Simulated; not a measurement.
# Zr3Ti2N5: a closer look at a trial structure, part 3 of 3

Aim: for this structure of Zr3Ti2N5, see whether it has a gap, which orbitals make up the states near it and how charge is shared, tighten the relaxation and compute its phonons.

DFT PBE, scalar-relativistic, plane waves, PAW.

## Step 5: Linear response at Γ

input.yaml

```yaml
crystal:
  lattice:
    - [1.580160671, 0.9123061888, 12.8729079492]
    - [-1.580160671, 0.9123061888, 12.8729079492]
    - [0.0, -1.8246123776, 12.8729079492]
  atoms:
    - { symbol: Zr, position: [0.0964410599, 0.0964410599, 0.0964410599] }
    - { symbol: Zr, position: [0.9035589401, 0.9035589401, 0.9035589401] }
    - { symbol: Zr, position: [0.5, 0.5, 0.5] }
    - { symbol: Ti, position: [0.6971879565, 0.6971879565, 0.6971879565] }
    - { symbol: Ti, position: [0.3028120435, 0.3028120435, 0.3028120435] }
    - { symbol: "N", position: [0.3947838955, 0.3947838955, 0.3947838955] }
    - { symbol: "N", position: [0.0, 0.0, 0.0] }
    - { symbol: "N", position: [0.6052161045, 0.6052161045, 0.6052161045] }
    - { symbol: "N", position: [0.2019632054, 0.2019632054, 0.2019632054] }
    - { symbol: "N", position: [0.7980367946, 0.7980367946, 0.7980367946] }
basis:
  ecutwfc: 420
kpoints:
  mp_grid: { grid: [12, 12, 12] }
hamiltonian:
  xc: pbe
scf:
  occupations: { method: fermi_dirac, width: 0.15 }
output:
  eigenvalues: true
phonons:
  method: dfpt
  eigenvectors: true
```

Launch:

```sh
$ dft run input.yaml --threads 4 --pin off --max-ram 8192MiB --backend cpu --events-out ev --progress --plain --runs-dir out
```

What it wrote:

```text
Warning: RAYON_NUM_THREADS=4 ignored (pool sized by the plan → 4); use --threads N
band count auto-derived: 55 (N_el = 85.0; filled up to band 43; 53 by the electrons, moments and atoms)
Engine: dft, x86_64-unknown-linux-gnu
Pseudopotentials: kind: paw
Pseudopotential: Zr, paw, valence charge 12, recommended cutoff 420 eV (normal), Zr.paw
Pseudopotential: Ti, paw, valence charge 12, recommended cutoff 420 eV (normal), Ti.paw
Pseudopotential: N, paw, valence charge 5, recommended cutoff 420 eV (normal), N.paw
Functional definition: PBE
  parameter kappa = 0.804
  parameter beta = 0.06672455060314922
  exchange = pbe_x(kappa = kappa, mu = beta*pi^2/3)
  correlation = pbe_c(beta = beta)
Crystal: 10 atoms, lattice volume = 111.345 Å³
Basis set: ecut = 420 eV, 2149 PW (Γ), exchange–correlation on 180×180×180 points (8 copies of the dense FFT grid, shifted against one another)
Bands: 55, of which v1, the nominal top of the filled ones, is band 43 counted from 1 (42 counted from 0)
Symmetry: 12 space group operations
k-points: 476 of 1728 (irreducible under 2 space group operations, time reversal used)
Non-local potential: Zr, projectors of the file, l = 0: 3, l = 1: 2, l = 2: 2, l = 3: 2
Non-local potential: Ti, projectors of the file, l = 0: 3, l = 1: 2, l = 2: 3, l = 3: 1
Non-local potential: N, projectors of the file, l = 0: 2, l = 1: 2, l = 2: 1
PAW form: soft (Blöchl's): semilocal exchange-correlation on the pseudo side does not see the compensation charge
PAW one-centre angular grid: Zr, 590 points (default); XC on 64 Gauss nodes
PAW one-centre angular grid: Ti, 590 points (default); XC on 64 Gauss nodes
PAW one-centre angular grid: N, 110 points (default); XC on 64 Gauss nodes
Initial density: superposition of atomic densities (neutral atoms: chi_scale 0, normalization atom), corrected by the library's trained network
Initial wavefunctions: pseudopotential atomic-orbital guess
Functional: x = pbe(κ = 0.804, μ = 0.2195149727645171), c = pbe(β = 0.06672455060314922)
SCF iter   1: F=—  HF=-19487.828280 eV  |F-HF|=—  |Δ(HF+E_count)|=         —  Δρ=2.12e-3  dr2=1.29e-2  ethr=1.77e-3  ⟨swp⟩=4.2  Hψ=97393  notcnv=0
preconditioner: auto → Kerker (q_TF=auto, 2.608 Å⁻¹)  [metal: Δε(μ)=0.012 eV  Ē_g=8.774 eV  σ=0.150 eV  W_gap=0.02  n_scr=40 (ndim 8)  ℏωp=23.6 eV  f_vac=0.000  D(μ)=3.68/eV (n_scr^D=34)]
SCF iter   2: F=—  HF=-19487.826250 eV  |F-HF|=—  |Δ(HF+E_count)|=   2.03e-3  Δρ=1.20e-3  dr2=8.73e-3  ethr=1.51e-5  ⟨swp⟩=1.7  Hψ=31219  notcnv=0
SCF iter   3: F=—  HF=-19487.825897 eV  |F-HF|=—  |Δ(HF+E_count)|=   3.53e-4  Δρ=3.03e-4  dr2=3.74e-4  ethr=1.03e-5  ⟨swp⟩=1.0  Hψ=26180  notcnv=0
SCF iter   4: F=—  HF=-19487.825866 eV  |F-HF|=—  |Δ(HF+E_count)|=   3.14e-5  Δρ=1.02e-4  dr2=9.94e-5  ethr=4.40e-7  ⟨swp⟩=2.2  Hψ=34943  notcnv=0
SCF iter   5: F=—  HF=-19487.825859 eV  |F-HF|=—  |Δ(HF+E_count)|=   6.94e-6  Δρ=3.82e-5  dr2=6.25e-6  ethr=1.17e-7  ⟨swp⟩=1.1  Hψ=26229  notcnv=0
SCF iter   6: F=—  HF=-19487.825743 eV  |F-HF|=—  |Δ(HF+E_count)|=   1.16e-4  Δρ=1.41e-5  dr2=5.60e-7  ethr=7.36e-9  ⟨swp⟩=2.2  Hψ=34613  notcnv=0
SCF iter   7: F=—  HF=-19487.825743 eV  |F-HF|=—  |Δ(HF+E_count)|=   4.17e-8  Δρ=3.53e-6  dr2=4.18e-8  ethr=6.59e-10  ⟨swp⟩=2.1  Hψ=34718  notcnv=0
SCF iter   8: F=—  HF=-19487.825743 eV  |F-HF|=—  |Δ(HF+E_count)|=   2.07e-9  Δρ=7.97e-7  dr2=2.14e-9  ethr=4.92e-11  ⟨swp⟩=1.4  Hψ=28206  notcnv=0
SCF iter   9: F=—  HF=-19487.825743 eV  |F-HF|=—  |Δ(HF+E_count)|=  3.64e-11  Δρ=1.70e-7  dr2=5.59e-11  ethr=2.52e-12  ⟨swp⟩=2.3  Hψ=36865  notcnv=0
SCF iter  10: F=—  HF=-19487.825743 eV  |F-HF|=—  |Δ(HF+E_count)|=  7.28e-12  Δρ=5.40e-8  dr2=1.09e-11  ethr=1.00e-12  ⟨swp⟩=6.0  Hψ=105276  notcnv=0
SCF iter  11: F=-19487.825743 eV  HF=-19487.825743 eV  |F-HF|=0.00e0  |Δ(HF+E_count)|=  7.28e-12  Δρ=1.57e-8  dr2=3.63e-13  ethr=1.00e-12  ⟨swp⟩=4.9  Hψ=82477  notcnv=0
the search or the solves at the SCF's close seem to have found levels that the self-consistency loop had missed (the run counts 1). By its estimate they hold 2.29e-10 electrons. The energies and the density leave them out; if the run goes on with those levels, later outputs use occupations computed again with them
SCF 1 converged in 11 iterations: F = -19487.825743 eV  dr2 = 3.63e-13
DFPT response loops at Γ: preconditioner auto → Kerker (q_TF=auto, 2.608 Å⁻¹) (partly filled bands, converged f_vac=0.000); β = 1.00, the filter's whole step (`scf.mixing.beta` (0.50) is not read by the response loops under this deck's `scf.mixing.preconditioner`; to damp them name `kerker` or `kerker_dos`, under which they read `scf.mixing.beta`, and type it under 1.00, their step now; both keys bind the ground state too); Broyden in place of MSR1
the response loops of the zone centre start from zero, take more passes and end by a threshold: the memory limit or budget leaves too little room for the subspace of the ground state's own states beside the solves, or none could be made (phonons.method)
```

Run time: 33 min. Hardware: 4 threads of Intel Xeon Platinum 8375C at 2.90GHz (Ice Lake), shared host.

The run hit its time limit, so its numbers aren't used.

## Step 6: Outcome

This closing draws on all 3 parts.

| quantity | value |
| --- | --- |
| gap | none (metal) |
| states at the Fermi level | 4.00 per eV per cell |
| Bader charges | Zr +1.87 to +1.90, Ti +1.74, N -1.88 to -1.76 e |

What this shows: Bands cross the Fermi level: a metal at this level of theory. Of the projected weight within 0.25 eV of the Fermi level, the largest part is Ti 3d (42 %) and Zr 4d (39 %). Bader charges reach 1.9 e, so charge transfer in this metal is strong. The final runs have no spin polarisation, so a magnetic state may lie lower.
